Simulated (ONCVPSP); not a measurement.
# Fm, ONCV: a sweep of the qcut of the f channel, part 3 of 4

One potential is built and tested. Then the qcut of the f channel is changed, to learn what it costs or gains.

ONCVPSP 4.0.1; first potential PBEsol, fully relativistic. Earlier steps stand in the parts before.

### 7 Changed: qcut of the f channel (1/bohr) = 15.8

File Fm.dat:

```
# ATOM AND REFERENCE CONFIGURATION
# atsym  z   nc   nv     iexc    psfile
  Fm 100.00   13    5  -116133      upf
#
#   n    l    f
    1    0    2.00
    2    0    2.00
    2    1    6.00
    3    0    2.00
    3    1    6.00
    3    2   10.00
    4    0    2.00
    4    1    6.00
    4    2   10.00
    4    3   14.00
    5    0    2.00
    5    1    6.00
    5    2   10.00
    5    3   12.00
    6    0    2.00
    6    1    6.00
    6    2    1.00
    7    0    1.00
#
# PSEUDOPOTENTIAL AND OPTIMIZATION
# lmax
    3
#
#   l,   rc,      ep,       ncon, nbas, qcut
    0    2.40    0.00    4    8    4.80
    1    1.70    0.00    4    9    4.50
    2    4.00    0.00    5    9    4.50
    3    1.50    0.00    4    9   15.80
#
# LOCAL POTENTIAL
# lloc, lpopt,  rc(5),   dvloc0
    4    5    0.95    1.00
#
# VANDERBILT-KLEINMAN-BYLANDER PROJECTORs
# l, nproj, debl
    0    2    1.90
    1    2    3.40
    2    1    3.10
    3    2    1.20
#
# MODEL CORE CHARGE
# icmod, fcfact, rcfact
    2    0.60    0.80
#
# LOG DERIVATIVE ANALYSIS
# epsh1, epsh2, depsh
   -4.00    5.00    0.02
#
# OUTPUT GRID
# rlmax, drl
    6.00    0.01
#
# TEST CONFIGURATIONS
# ncnf
    4
# nvcnf
#   n    l    f
    5
    5    3   12.00
    6    0    2.00
    6    1    6.00
    6    2    0.00
    7    0    2.00
#
    5
    5    3   12.00
    6    0    2.00
    6    1    6.00
    6    2    0.00
    7    0    1.00
#
    5
    5    3   12.00
    6    0    2.00
    6    1    6.00
    6    2    0.00
    7    0    0.00
#
    5
    5    3   12.00
    6    0    2.00
    6    1    6.00
    6    2    1.00
    7    0    0.00
#
```

Run with:

```console
$ oncvpspr.x < Fm.dat > Fm.out
```

The output, Fm.out (without the consistency checks and plot data):

```text
ONCVPSP  (Optimized Norm-Conservinng Vanderbilt PSeudopotential)
relativistic version 4.0.1

[... all-electron levels as in step 2 ...]

Begin loop to  construct optimized pseudo wave functions
and semi-local pseudopoentials for all angular momenta

Calculating optimized projector #   1

 for l=   0

    Fraction of norm inside rc  0.988805
    Optimizing pswf for qcut=   4.79 a_B^-1,  ecut=  11.49 Ha
    Residual kinetic energy error=  4.35D-06 Ha

    Energy error per electron        Cutoff
         Ha          eV             Ha
         0.01000     0.27211        3.39
         0.00100     0.02721        4.75
         0.00010     0.00272        8.71
         0.00001     0.00027       11.12

Calculating optimized projector #   2

 for l=   0

    Fraction of norm inside rc  0.120510
    Optimizing pswf for qcut=   4.79 a_B^-1,  ecut=  11.49 Ha
    Residual kinetic energy error=  2.01D-05 Ha

    Energy error per electron        Cutoff
         Ha          eV             Ha
         0.01000     0.27211        2.68
         0.00100     0.02721        6.60
         0.00010     0.00272        9.82
         0.00001     0.00027       15.74

   Wellstate for l =  1  n =  8 kap= -2
     eigenvalue =   2.5972
     asymptotic potential =   3.0972
     half-point radius =  3.3182

Calculating optimized projector #   1

 for l=   1

    Fraction of norm inside rc  0.557793
    Optimizing pswf for qcut=   4.51 a_B^-1,  ecut=  10.17 Ha
    Residual kinetic energy error=  5.92D-03 Ha

    Energy error per electron        Cutoff
         Ha          eV             Ha
         0.01000     0.27211        8.54
         0.00100     0.02721       52.11
         0.00010     0.00272       91.98
         0.00001     0.00027      116.85

Calculating optimized projector #   2

 for l=   1

    Fraction of norm inside rc  0.083432
    Optimizing pswf for qcut=   4.51 a_B^-1,  ecut=  10.17 Ha
    Residual kinetic energy error=  1.36D-02 Ha

    Energy error per electron        Cutoff
         Ha          eV             Ha
         0.01000     0.27211       10.75
         0.00100     0.02721       25.33
         0.00010     0.00272       67.91
         0.00001     0.00027      104.49

   Wellstate for l =  1  n =  8 kap=  1
     eigenvalue =   2.0597

Calculating optimized projector #   1

 for l=   1

    Fraction of norm inside rc  0.768391
    Optimizing pswf for qcut=   4.51 a_B^-1,  ecut=  10.17 Ha
    Residual kinetic energy error=  2.68D-03 Ha

    Energy error per electron        Cutoff
         Ha          eV             Ha
         0.01000     0.27211        6.38
         0.00100     0.02721       36.41
         0.00010     0.00272       91.24
         0.00001     0.00027      115.87

Calculating optimized projector #   2

 for l=   1

    Fraction of norm inside rc  0.096456
    Optimizing pswf for qcut=   4.51 a_B^-1,  ecut=  10.17 Ha
    Residual kinetic energy error=  7.09D-03 Ha

    Energy error per electron        Cutoff
         Ha          eV             Ha
         0.01000     0.27211        7.77
         0.00100     0.02721       27.75
         0.00010     0.00272      101.42
         0.00001     0.00027      119.47

Calculating optimized projector #   1

 for l=   2

    Fraction of norm inside rc  0.509122
    Optimizing pswf for qcut=   4.50 a_B^-1,  ecut=  10.13 Ha
    Residual kinetic energy error=  3.50D-08 Ha

    Energy error per electron        Cutoff
         Ha          eV             Ha
         0.01000     0.27211        3.36
         0.00100     0.02721        4.96
         0.00010     0.00272        6.33
         0.00001     0.00027        7.42

Calculating optimized projector #   1

 for l=   2

    Fraction of norm inside rc  0.631043
    Optimizing pswf for qcut=   4.50 a_B^-1,  ecut=  10.13 Ha
    Residual kinetic energy error=  9.75D-09 Ha

    Energy error per electron        Cutoff
         Ha          eV             Ha
         0.01000     0.27211        3.84
         0.00100     0.02721        5.42
         0.00010     0.00272        6.71
         0.00001     0.00027        7.85

   Wellstate for l =  3  n =  6 kap= -4
     eigenvalue =   1.0506
     asymptotic potential =   1.5506
     half-point radius =  3.5790

Calculating optimized projector #   1

 for l=   3

    Fraction of norm inside rc  0.795867
    Optimizing pswf for qcut=  15.79 a_B^-1,  ecut= 124.63 Ha
    Residual kinetic energy error=  6.11D-07 Ha

    Energy error per electron        Cutoff
         Ha          eV             Ha
         0.01000     0.27211       59.78
         0.00100     0.02721       72.66
         0.00010     0.00272       84.14
         0.00001     0.00027       94.77

Calculating optimized projector #   2

 for l=   3

    Fraction of norm inside rc  0.081513
    Optimizing pswf for qcut=  15.79 a_B^-1,  ecut= 124.63 Ha
    Residual kinetic energy error=  3.13D-10 Ha

    Energy error per electron        Cutoff
         Ha          eV             Ha
         0.01000     0.27211       50.38
         0.00100     0.02721       64.23
         0.00010     0.00272       76.01
         0.00001     0.00027       86.11

   Wellstate for l =  3  n =  6 kap=  3
     eigenvalue =   0.9787

Calculating optimized projector #   1

 for l=   3

    Fraction of norm inside rc  0.822641
    Optimizing pswf for qcut=  15.79 a_B^-1,  ecut= 124.63 Ha
    Residual kinetic energy error=  9.66D-08 Ha

    Energy error per electron        Cutoff
         Ha          eV             Ha
         0.01000     0.27211       50.80
         0.00100     0.02721       58.87
         0.00010     0.00272       79.75
         0.00001     0.00027       96.82

Calculating optimized projector #   2

 for l=   3

    Fraction of norm inside rc  0.075210
    Optimizing pswf for qcut=  15.79 a_B^-1,  ecut= 124.63 Ha
    Residual kinetic energy error=  3.23D-10 Ha

    Energy error per electron        Cutoff
         Ha          eV             Ha
         0.01000     0.27211       45.42
         0.00100     0.02721       56.37
         0.00010     0.00272       64.90
         0.00001     0.00027       71.67

Construct Vanderbilt / Kleinmman-Bylander projectors

B matrix Hermiticity error, ll=  0  kap= -1
   1   2    2.3341D-04

  Orthonormal projector coefficients  2.0484E+01  1.4605E+00

B matrix Hermiticity error, ll=  1  kap= -2
   1   2   -4.7022D-04

  Orthonormal projector coefficients  1.7079E+01  2.5489E+00

B matrix Hermiticity error, ll=  1  kap=  1
   1   2   -6.6046D-04

  Orthonormal projector coefficients  1.7693E+01  2.7140E+00

B matrix Hermiticity error, ll=  3  kap= -4
   1   2    2.5214D-04

  Orthonormal projector coefficients -2.4829E+00 -7.5560E-01

B matrix Hermiticity error, ll=  3  kap=  3
   1   2    2.6611D-04

  Orthonormal projector coefficients -5.4362E+00 -1.8582E+00

 Orthonormal scalar projector coefficients, l =  1
  1.7146E+01  2.6335E+00  9.9313E-02  8.5734E-03

 Orthonormal spin-orbit projector coefficients, l =  1
 -2.4793E+00  1.7468E+00  3.2292E-01 -1.0997E-01

 Orthonormal scalar projector coefficients, l =  2
  5.5184E+00  2.9248E-03

 Orthonormal spin-orbit projector coefficients, l =  2
 -2.5651E-01  4.1948E-02

 Orthonormal scalar projector coefficients, l =  3
 -2.7178E+00 -2.1214E+00 -1.3294E-01 -4.5960E-03

 Orthonormal spin-orbit projector coefficients, l =  3
  1.3926E+00 -2.9181E-01  7.1472E-02 -1.3476E-02

Model core correction analysis
  based on d2Exc/dn_idn_j

d2excae - all-electron derivatives

   -1.253467D-02   -1.133148D-02   -8.235551D-03   -1.783757D-03
   -1.474381D-03
   -1.133143D-02   -1.616075D-02   -1.242081D-02   -1.811553D-03
   -9.122307D-04
   -8.235515D-03   -1.242081D-02   -1.335398D-02   -4.169055D-03
   -2.716394D-03
   -1.783686D-03   -1.811546D-03   -4.168964D-03   -1.438758D-02
   -1.674925D-02
   -1.474148D-03   -9.121771D-04   -2.715921D-03   -1.674699D-02
   -2.315098D-02

d2excps - pseudofunction derivatives with no core correction

   -2.550292D-02   -2.246031D-02   -1.424469D-02   -2.530295D-03
   -2.333233D-03
   -2.245972D-02   -2.836829D-02   -1.575612D-02   -2.297022D-03
   -1.877825D-03
   -1.424464D-02   -1.575607D-02   -1.869692D-02   -5.810073D-03
   -3.609172D-03
   -2.530113D-03   -2.296977D-03   -5.809845D-03   -1.847201D-02
   -2.135890D-02
   -2.332671D-03   -1.877623D-03   -3.607882D-03   -2.135414D-02
   -2.928922D-02

rms 2nd derivative error    5.644972E-03

amplitude prefactor, scale prefactor
   10.2011    1.1998

d2excps - pseudofunction derivatives with core correction

   -1.643410D-02   -1.519918D-02   -1.194454D-02   -2.454805D-03
   -1.861856D-03
   -1.519916D-02   -1.581496D-02   -1.370698D-02   -2.242764D-03
   -9.620101D-04
   -1.194441D-02   -1.370685D-02   -1.807517D-02   -5.802388D-03
   -3.477795D-03
   -2.454620D-03   -2.242716D-03   -5.802160D-03   -1.847428D-02
   -2.135466D-02
   -1.861281D-03   -9.617954D-04   -3.476505D-03   -2.134991D-02
   -2.922065D-02

rms 2nd derivative error    2.845088E-03

Pseudoatom total energy -164.043493

Diagnostic tests using Vanderbilt-Kleinman-Bylander pseudopotentials
  relativistic with J = L +/- 1/2 projectors

   l  kap   rcore       rmatch      e in        delta e    norm test   slope test

   0  -1   2.4030004   2.4759607  -2.1986332   0.0000012   1.0002177   1.0002004
   0  -1   2.4030004   2.4759607  -0.1566976   0.0000005   1.0000199   1.0000156

   1  -2   1.7087123   1.7605925  -0.8028285  -0.0000090   1.0001341   1.0001667
   1   1   1.7087123   1.7605925  -1.3403429  -0.0000092   0.9999950   0.9999936
   1  -2   1.7087123   1.7605925   2.5971715   0.0000305   1.0004677   1.0004677
   1   1   1.7087123   1.7605925   2.4272031   0.0000823   1.0003449   1.0003449

   2  -3   4.0195754   4.1416184  -0.0219403  -0.0000001   1.0000000   1.0000038
   2   2   4.0195754   4.1416184  -0.0353697   0.0000001   1.0000008   0.9999962

   3  -4   1.5069934   1.5527490  -0.1494276  -0.0000331   1.0002527   1.0002562
   3   3   1.5069934   1.5527490  -0.2212809   0.0000010   1.0002847   1.0002364
   3  -4   1.5069934   1.5527490   1.0505724  -0.0000544   1.0005419   1.0005419
   3   3   1.5069934   1.5527490   1.0387234  -0.0000105   1.0005389   1.0005389

Diagnostic tests using Vanderbilt-Kleinman-Bylander pseudopotentials
  relativistic with scalar and spin-orbit non-local projectors

   l  kap   rcore       rmatch      e in        delta e    norm test   slope test

   0  -1   2.4030004   2.4759607  -2.1986332   0.0000012   1.0002177   1.0002004
   0  -1   2.4030004   2.4759607  -0.1566976   0.0000005   1.0000199   1.0000156

   1  -2   1.7087123   1.7605925  -0.8028285  -0.0010911   1.0000494   0.9976304
   1   1   1.7087123   1.7605925  -1.3403429  -0.0012578   1.0000323   0.9990766
   1  -2   1.7087123   1.7605925   2.5971715  -0.0004320   1.0002328   1.0002328
   1   1   1.7087123   1.7605925   2.4272031   0.0000804   1.0003595   1.0003595

   2  -3   4.0195754   4.1416184  -0.0219403  -0.0002596   0.9996826   0.9880016
   2   2   4.0195754   4.1416184  -0.0353697  -0.0003868   1.0008176   0.9921659

   3  -4   1.5069934   1.5527490  -0.1494276  -0.0000331   1.0002527   1.0002562
   3   3   1.5069934   1.5527490  -0.2212809   0.0000010   1.0002847   1.0002364
   3  -4   1.5069934   1.5527490   1.0505724  -0.0000544   1.0005419   1.0005419
   3   3   1.5069934   1.5527490   1.0387234  -0.0000105   1.0005389   1.0005389

Ghost test for J = L + 1/2

 Testing for bound ghosts
   n   l    E NL Schr. Eq   E Basis Diag.   E Cutoff

       0                      -11.208657     46.06  WARNING - GHOST(-)
   1   0       -2.198632       -2.198615     46.06
   2   0       -0.156697       -0.143960     46.06

       1                       -3.252274    135.51  WARNING - GHOST(-)
   2   1       -0.802838       -0.802152    135.51

       2                       -1.764604     21.30  WARNING - GHOST(-)
   3   2       -0.021940       -0.019947     21.30

   4   3       -0.149461       -0.147566    217.57

 Testing for highly-localized positive-energy ghosts
       l    <radius>/rc     E Basis Diag.   E Cutoff

Ghost test for J = L - 1/2

 Testing for bound ghosts
   n   l    E NL Schr. Eq   E Basis Diag.   E Cutoff

       0                      -11.208657     46.06  WARNING - GHOST(-)
   1   0       -2.198632       -2.198615     46.06
   2   0       -0.156697       -0.143960     46.06

   2   1       -1.340352       -1.340304    135.51

       2                       -1.274942     21.30  WARNING - GHOST(-)
   3   2       -0.035370       -0.034449     21.30

   4   3       -0.221280       -0.220095    217.57

 Testing for highly-localized positive-energy ghosts
       l    <radius>/rc     E Basis Diag.   E Cutoff

       1        0.249304       -0.462732    135.51  WARNING - GHOST(+)

Test configuration 0

   n   l kap    f        eae           eps        diff
   1   0  -1  2.0000-5237.62313831
   2   0  -1  2.0000-1010.51000666
   2   1  -2  4.0000 -761.25193780
   2   1   1  2.0000 -976.36028563
   3   0  -1  2.0000 -261.57257519
   3   1  -2  4.0000 -195.51631405
   3   1   1  2.0000 -246.16550197
   3   2  -3  6.0000 -162.46304826
   3   2   2  4.0000 -172.17675522
   4   0  -1  2.0000  -69.69099316
   4   1  -2  4.0000  -48.85457887
   4   1   1  2.0000  -62.60797510
   4   2  -3  6.0000  -35.48921857
   4   2   2  4.0000  -37.92567554
   4   3  -4  8.0000  -20.40536600
   4   3   3  6.0000  -21.08213395
   5   0  -1  2.0000  -15.98376757
   5   1  -2  4.0000   -9.50253976
   5   1   1  2.0000  -13.07213419
   5   2  -3  6.0000   -4.78103897
   5   2   2  4.0000   -5.30747476
   5   3  -4  6.8571   -0.14942760   -0.14946068   -3.31E-05
   5   3   3  5.1429   -0.22128093   -0.22127993    9.95E-07
   6   0  -1  2.0000   -2.19863318   -2.19863193    1.25E-06
   6   1  -2  4.0000   -0.80282850   -0.80283753   -9.03E-06
   6   1   1  2.0000   -1.34034286   -1.34035211   -9.25E-06
   6   2  -3  0.6000   -0.02194029   -0.02194034   -5.28E-08
   6   2   2  0.4000   -0.03536967   -0.03536952    1.49E-07
   7   0  -1  1.0000   -0.15669755   -0.15669701    5.44E-07

    Total energies and differences
      AE_ref= -3.49148649E+04  AE_tst= -3.49148649E+04  dif=  0.00E+00
      PS_ref= -1.64043493E+02  PS_tst= -1.64043493E+02  dif= -1.22E-11
      PSP excitation error=  1.22E-11

Test configuration 1

   n   l kap    f        eae           eps        diff
   1   0  -1  2.0000-5237.61733305
   2   0  -1  2.0000-1010.50585028
   2   1  -2  4.0000 -761.24785264
   2   1   1  2.0000 -976.35596213
   3   0  -1  2.0000 -261.56833137
   3   1  -2  4.0000 -195.51207019
   3   1   1  2.0000 -246.16126058
   3   2  -3  6.0000 -162.45890411
   3   2   2  4.0000 -172.17262565
   4   0  -1  2.0000  -69.68678492
   4   1  -2  4.0000  -48.85041573
   4   1   1  2.0000  -62.60376679
   4   2  -3  6.0000  -35.48508691
   4   2   2  4.0000  -37.92153186
   4   3  -4  8.0000  -20.40119817
   4   3   3  6.0000  -21.07796144
   5   0  -1  2.0000  -15.97992798
   5   1  -2  4.0000   -9.49895639
   5   1   1  2.0000  -13.06833693
   5   2  -3  6.0000   -4.77788201
   5   2   2  4.0000   -5.30419470
   5   3  -4  6.8571   -0.14681017   -0.14572873    1.08E-03
   5   3   3  5.1429   -0.21869419   -0.21760435    1.09E-03
   6   0  -1  2.0000   -2.19710601   -2.19511491    1.99E-03
   6   1  -2  4.0000   -0.79952713   -0.79977094   -2.44E-04
   6   1   1  2.0000   -1.33833713   -1.33808974    2.47E-04
   6   2  -3  0.0000   -0.01489663   -0.01489663    0.00E+00
   6   2   2  0.0000   -0.02893575   -0.02893575    0.00E+00
   7   0  -1  2.0000   -0.15054485   -0.15050760    3.73E-05

    Total energies and differences
      AE_ref= -3.49148649E+04  AE_tst= -3.49149946E+04  dif= -1.30E-01
      PS_ref= -1.64043493E+02  PS_tst= -1.64173099E+02  dif= -1.30E-01
      PSP excitation error= -7.79E-05

Test configuration 2

psatom_r: WARNING lschvkbb convergence error n,l,kap,iter=   3   2  -3

ea(ii),et,emin,emax -2.626811E-02 -2.889492E-02 -2.889492E-02 -2.889492E-02

psatom_r: WARNING lschvkbb convergence error n,l,kap,iter=   4   3  -4

ea(ii),et,emin,emax -1.587624E-01 -1.428862E-01 -1.428862E-01 -1.428862E-01

psatom_r: WARNING lschvkbb convergence error n,l,kap,iter=   1   0  -1

ea(ii),et,emin,emax -2.207984E+00 -1.987186E+00 -1.987186E+00 -1.987186E+00

psatom_r: WARNING lschvkbb convergence error n,l,kap,iter=   2   1  -2

ea(ii),et,emin,emax -8.121243E-01 -7.309119E-01 -7.309119E-01 -7.309119E-01

psatom_r: WARNING lschvkbb convergence error n,l,kap,iter=   3   2  -3

ea(ii),et,emin,emax -2.626811E-02 -2.364130E-02 -2.364130E-02 -2.364130E-02

psatom_r: WARNING lschvkbb convergence error n,l,kap,iter=   2   0  -1

ea(ii),et,emin,emax -1.641020E-01 -1.476918E-01 -1.476918E-01 -1.476918E-01
run_config_r: WARNING for fully non-local PS atom,
 WARNING no output for configuration 3

Test configuration 3

psatom_r: WARNING lschvkbb convergence error n,l,kap,iter=   3   2  -3

ea(ii),et,emin,emax -2.194034E-02 -2.413437E-02 -2.413437E-02 -2.413437E-02

psatom_r: WARNING lschvkbb convergence error n,l,kap,iter=   4   3  -4

ea(ii),et,emin,emax -1.554976E-01 -1.399479E-01 -1.399479E-01 -1.399479E-01

psatom_r: WARNING lschvkbb convergence error n,l,kap,iter=   1   0  -1

ea(ii),et,emin,emax -2.204700E+00 -1.984230E+00 -1.984230E+00 -1.984230E+00

psatom_r: WARNING lschvkbb convergence error n,l,kap,iter=   2   1  -2

ea(ii),et,emin,emax -8.086290E-01 -7.277661E-01 -7.277661E-01 -7.277661E-01

psatom_r: WARNING lschvkbb convergence error n,l,kap,iter=   3   2  -3

ea(ii),et,emin,emax -2.194034E-02 -1.974630E-02 -1.974630E-02 -1.974630E-02

psatom_r: WARNING lschvkbb convergence error n,l,kap,iter=   2   0  -1

ea(ii),et,emin,emax -1.609227E-01 -1.448304E-01 -1.448304E-01 -1.448304E-01
run_config_r: WARNING for fully non-local PS atom,
 WARNING no output for configuration 4

Test configuration 4

psatom_r: WARNING lschvkbb convergence error n,l,kap,iter=   3   2  -3

ea(ii),et,emin,emax -2.396334E-02 -2.635967E-02 -2.635967E-02 -2.635967E-02

psatom_r: WARNING lschvkbb convergence error n,l,kap,iter=   4   3  -4

ea(ii),et,emin,emax -1.553443E-01 -1.398099E-01 -1.398099E-01 -1.398099E-01

psatom_r: WARNING lschvkbb convergence error n,l,kap,iter=   1   0  -1

ea(ii),et,emin,emax -2.204548E+00 -1.984094E+00 -1.984094E+00 -1.984094E+00

psatom_r: WARNING lschvkbb convergence error n,l,kap,iter=   2   1  -2

ea(ii),et,emin,emax -8.087200E-01 -7.278480E-01 -7.278480E-01 -7.278480E-01

psatom_r: WARNING lschvkbb convergence error n,l,kap,iter=   3   2  -3

ea(ii),et,emin,emax -2.396334E-02 -2.156700E-02 -2.156700E-02 -2.156700E-02

psatom_r: WARNING lschvkbb convergence error n,l,kap,iter=   2   0  -1

ea(ii),et,emin,emax -1.614057E-01 -1.452651E-01 -1.452651E-01 -1.452651E-01
run_config_r: WARNING for fully non-local PS atom,
 WARNING no output for configuration 5
```

It took 7.3 s on 1 thread, shared host.

3 tests gave no usable energy difference (5f12 6s2 6p6 6d0 7s1; 5f12 6s2 6p6 6d0 7s0; 5f12 6s2 6p6 6d1 7s0).

Energies count from the reference configuration 5f12 6s2 6p6 6d1 7s1; the error is all-electron less pseudo.

| valence configuration | charge | ΔE all-electron (eV) | error AE − PS (meV) |
| --- | --- | --- | --- |
| 5f12 6s2 6p6 6d0 7s2 | 0 | -3.529 | -2.1 |

Compared with the first run, the loose cutoff goes from 54 Ha to 73 Ha, the largest error in the tests that it solved is -2.1 meV (5f12 6s2 6p6 6d0 7s2) and a bound ghost remains (s, p3/2, d5/2, d3/2).

(Continued in part 4 of 4.)
